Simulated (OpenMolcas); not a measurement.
**Cl, step by step**

Aim: a series of 9 runs (ROHF/def2-SVP, CASSCF(7,4)/def2-SVP, CASPT2(7,4)/def2-SVP, CASPT2[IPEA 0](7,4)/def2-SVP, SC-NEVPT2(7,4)/def2-SVP, PC-NEVPT2(7,4)/def2-SVP, MC-PDFT[tPBE](7,4)/def2-SVP, MC-PDFT[ftPBE](7,4)/def2-SVP, and more) of Cl. 

The calculation is run with OpenMolcas 26.06.

70 further runs of the same task are left out: 70 set aside as unsound or not needed.

## Step 1: The energy at ROHF/def2-SVP (run 1)

Contents of mol.xyz:

```xyz
1

Cl     0.000000     0.000000     0.000000
```

Contents of step1.inp:

```
* Cl Hartree-Fock

&gateway
 baslib=$CurrDir
 coord=mol.xyz
 basis=def2-SVP
 group=NoSym

&seward

&scf
 uhf
 spin=2
 prorbitals=1 1

&rasscf
 fileorb=$Project.UnaOrb
 spin=2
 nactel=1 0 0
 inactive=8
 ras2=1
 outorbitals=Canonical
 orblisting=Nothing
```

The basis set def2-SVP is read from a file made from the Basis Set Exchange's data (not shown).

Command:

```
$ export MOLCAS_MEM=1860
$ pymolcas step1.inp > step1.log
```

Standard output:

```text
--- Start Module: gateway ---
[...]
--- Stop Module: gateway /rc=_RC_ALL_IS_WELL_ ---
[...]
      Basis functions           18
[...]
--- Start Module: scf ---
[...]
       Convergence after   7 Iterations
[...]
::    Total SCF energy                               -459.3193033189
[...]
      Total spin, S                                     0.5027009088
[...]
--- Stop Module: scf /rc=_RC_ALL_IS_WELL_ ---
--- Start Module: rasscf ---
[...]
      Number of active orbitals                  1
[...]
      Spin quantum number                      0.5
[...]
      Active orbitals                            1
[...]
      Number of CSFs                             1
[...]
      Number of root(s) required                 1
[...]
      Convergence after  6 iterations
[...]
      printout of CI-coefficients larger than  0.05 for root  1
      energy=    -459.315408
      conf/sym  1     Coeff  Weight
             1  u   1.00000 1.00000
      Natural orbitals and occupation numbers for root  1
      sym 1:   1.000000
      ************************************************************************************************************************
      *                                                    Final results                                                     *
[...]
::    RASSCF root number  1 Total energy:   -459.31540775
[...]
      Total electronic charge=   17.000000
      Total            charge=   -0.000000
[...]
      Dipole Moment (debye):
      Origin of the operator (angstrom)=    0.0000    0.0000    0.0000
                   X=  6.8891E-16               Y= -4.4111E-16               Z=  6.7724E-16           Total=  1.0620E-15
      Quadrupole Moment (debye*angstrom):
[...]
--- Stop Module: rasscf /rc=_RC_ALL_IS_WELL_ ---
[...]
```

Wall time 2.9 s (1 thread of Intel Xeon Platinum 8259CL at 2.50GHz (Skylake/Cascade Lake), shared host); peak memory 0.37 GiB.

## Step 2: The Cl atom: the energy at CASSCF(7,4)/def2-SVP (run 2)

mol.xyz is that of step 1.

Contents of step2.inp:

```
&GATEWAY
 BasLib = $CurrDir
 Coord = mol.xyz
 Basis = def2-SVP
 Group = NoSym

&SEWARD

&RASSCF
 FileOrb = $CurrDir/step1.RasOrb
 Spin = 2
 Nactel = 7 0 0
 Inactive = 5
 Ras2 = 4
 OrbListing = Nothing
 OrbAppear = Compact
```

The basis set def2-SVP is read from a file made from the Basis Set Exchange's data (not shown).

Command:

```
$ export MOLCAS_MEM=1860
$ pymolcas step2.inp > step2.log
```

Standard output:

```text
--- Start Module: gateway ---
[...]
--- Stop Module: gateway /rc=_RC_ALL_IS_WELL_ ---
--- Start Module: seward ---
[...]
      Basis functions           18
--- Stop Module: seward /rc=_RC_ALL_IS_WELL_ ---
--- Start Module: rasscf ---
[...]
      Number of active orbitals                  4
[...]
      Spin quantum number                      0.5
[...]
      Active orbitals                            4
[...]
      Number of CSFs                             4
[...]
      Number of root(s) required                 1
[...]
 ###    WARNING: Problems in orbital optimization.                           ###
 ###############################################################################
  Warning: In symmetry  1, orbital p=   6 has diagonal density matrix element D(p,p) close to two. (2 - D(p,p))= -8.881784E-16
[...]
 ###    WARNING: Problems in orbital optimization.                           ###
 ###############################################################################
  Warning: In symmetry  1, orbital p=   6 has diagonal density matrix element D(p,p) close to two. (2 - D(p,p))=  4.440892E-16
[...]
 ###    WARNING: Problems in orbital optimization.                           ###
 ###############################################################################
  Warning: In symmetry  1, orbital p=   6 has diagonal density matrix element D(p,p) close to two. (2 - D(p,p))= -8.881784E-16
[...]
 ###    WARNING: Problems in orbital optimization.                           ###
 ###############################################################################
  Warning: In symmetry  1, orbital p=   6 has diagonal density matrix element D(p,p) close to two. (2 - D(p,p))=  0.000000E+00
[...]
      Convergence after  4 iterations
[...]
      printout of CI-coefficients larger than  0.05 for root  1
      energy=    -459.315408
      conf/sym  1111     Coeff  Weight
             1  222u   1.00000 1.00000
      Natural orbitals and occupation numbers for root  1
      sym 1:   2.000000   2.000000   2.000000   1.000000
      ************************************************************************************************************************
      *                                                    Final results                                                     *
[...]
::    RASSCF root number  1 Total energy:   -459.31540775
[...]
      Total electronic charge=   17.000000
      Total            charge=    0.000000
[...]
      Dipole Moment (debye):
      Origin of the operator (angstrom)=    0.0000    0.0000    0.0000
                   X=  6.8891E-16               Y= -4.4111E-16               Z=  6.7724E-16           Total=  1.0620E-15
      Quadrupole Moment (debye*angstrom):
[...]
--- Stop Module: rasscf /rc=_RC_ALL_IS_WELL_ ---
[...]
```

Run time: 2.4 s. Hardware: 1 thread of Intel Xeon Platinum 8259CL at 2.50GHz (Skylake/Cascade Lake), shared host; peak memory 0.37 GiB.

Runs 3 to 8 aren't shown in full; the table further down has their settings and results.

## Step 3: The Cl atom: the energy at MRCI(7,4)/def2-SVP (run 9)

mol.xyz is that of step 2.

Contents of step9.inp:

```
* Cl MRCI
>>> EXPORT MOLCAS_PRINT=2

&GATEWAY
  BASLIB
  $CurrDir
  COORD
  mol.xyz
  BASIS
  def2-SVP
  GROUP
  NoSym

&SEWARD

&RASSCF
  FILEORB
  $CurrDir/step2.RasOrb
  SPIN
  2
  NACTEL
  7 0 0
  INACTIVE
  5
  RAS2
  4
  ORBLISTING
  Nothing
  ORBAPPEAR
  Compact

&MOTRA
  LUMORB
  FROZEN
  5

&GUGA
  ELECTRONS
  7
  SPIN
  2
  INACTIVE
  0
  ACTIVE
  4
  CIALL
  1

&MRCI
  SDCI
```

The basis set def2-SVP is read from a file made from the Basis Set Exchange's data (not shown).

Run the same way, it converges to -459.44160 Eh (log not shown).

## Step 4: Overview of the runs

| run | level | active rule | inactive | energy (Eh) | dipole moment (D) of the reference | wall time |
| --- | --- | --- | --- | --- | --- | --- |
| 1 | ROHF/def2-SVP | – | – | -459.315408 | 0.00 | 2.9 s |
| 2 | CASSCF(7,4)/def2-SVP | full valence | 5 | -459.315408 | 0.00 | 2.4 s |
| 3 | CASPT2(7,4)/def2-SVP | full valence | 5 | -459.429496 | 0.00 | 2.2 s |
| 4 | CASPT2[IPEA 0](7,4)/def2-SVP | full valence | 5 | -459.432738 | 0.00 | 2.6 s |
| 5 | SC-NEVPT2(7,4)/def2-SVP | full valence | 5 | -459.416122 | 0.00 | 2.3 s |
| 6 | PC-NEVPT2(7,4)/def2-SVP | full valence | 5 | -459.416634 | 0.00 | 2.5 s |
| 7 | MC-PDFT[tPBE](7,4)/def2-SVP | full valence | 5 | -459.788308 | 0.00 | 2.6 s |
| 8 | MC-PDFT[ftPBE](7,4)/def2-SVP | full valence | 5 | -459.877907 | 0.00 | 2.4 s |
| 9 | MRCI(7,4)/def2-SVP | full valence | 5 | -459.441601 | 0.00 | 2.4 s |

## Step 5: Results

| quantity | value |
| --- | --- |
| Cl atom, run 9: total energy | -459.44160 Eh |
| Cl atom, run 9: dipole moment (CASSCF density) | 0.00 D |

Below the ROHF energy at the same shape and in the same basis (def2-SVP): CASSCF(7,4) +0.0 mEh; CASPT2(7,4) -114.1 mEh; CASPT2[IPEA 0](7,4) -117.3 mEh; SC-NEVPT2(7,4) -100.7 mEh; PC-NEVPT2(7,4) -101.2 mEh; MRCI(7,4) -126.2 mEh. Active-space methods hold only the correlation inside their space unless a perturbation or CI step follows. All runs together took 22 s, the longest 2.9 s.
